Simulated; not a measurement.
# Ag2PdO2: the cost of one run

Program: an electronic-structure code. Level of theory: reference: DFT, HSE06, plane waves, PAW. These are calculated values, not measurements.

3 further runs of the same task are left out: 3 that didn't finish.

### 1 The structure to begin with

The structure is orthorhombic, space group Immm (No. 71). The conventional cell has a = 2.991 Å, b = 4.546 Å, c = 9.824 Å, α = 90.00°, β = 90.00°, γ = 90.00°. Ag (site symmetry mm2) is surrounded by 4 O at 2.27 to 2.60 Å. Around Pd (site symmetry mmm) lie 4 O at 2.04 Å. Around O (site symmetry mm2) lie 2 Pd at 2.04 Å and 4 Ag at 2.27 to 2.60 Å.

Structure file:

```
Ag Pd O
1.0
    -1.49526    2.27277    4.91197
     1.49526   -2.27277    4.91197
     1.49526    2.27277   -4.91197
Ag Pd O
2 1 2
Direct
  0.35773 0.35773 0.00000
  0.64227 0.64227 0.00000
  0.00000 0.00000 0.00000
  0.85865 0.35865 0.50000
  0.14135 0.64135 0.50000
```

### 2 Reference

input.yaml reads:

```yaml
crystal:
  lattice:
    - [-1.4952593227, 2.2727735341, 4.9119743626]
    - [1.4952593227, -2.2727735341, 4.9119743626]
    - [1.4952593227, 2.2727735341, -4.9119743626]
  atoms:
    - { symbol: Ag, position: [0.3577334072, 0.3577334072, 0.0] }
    - { symbol: Ag, position: [0.6422665928, 0.6422665928, 0.0] }
    - { symbol: Pd, position: [0.0, 0.0, 0.0] }
    - { symbol: O, position: [0.8586504435, 0.3586504435, 0.5] }
    - { symbol: O, position: [0.1413495565, 0.6413495565, 0.5] }
kpoints:
  mp_grid: { grid: [4, 4, 4] }
hamiltonian:
  xc: hse06
scf:
  occupations: { method: fermi_dirac, width: 0.02 }
  n_extra_bands: 5
output:
  forces: true
  stress: true
  eigenvalues: true
  write_density: true
  write_potential: true
  elf: true
  volumetric_format: npy
```

Launch:

```bash
> dft run input.yaml --threads 4 --pin off --max-ram 4608MiB --backend cpu --events-out ev --progress --plain --runs-dir out
```

Q: Estimate wall time and peak memory on 4 threads of Arm Neoverse N1, shared host.

About 44 s, with a peak of 1.5 GiB.
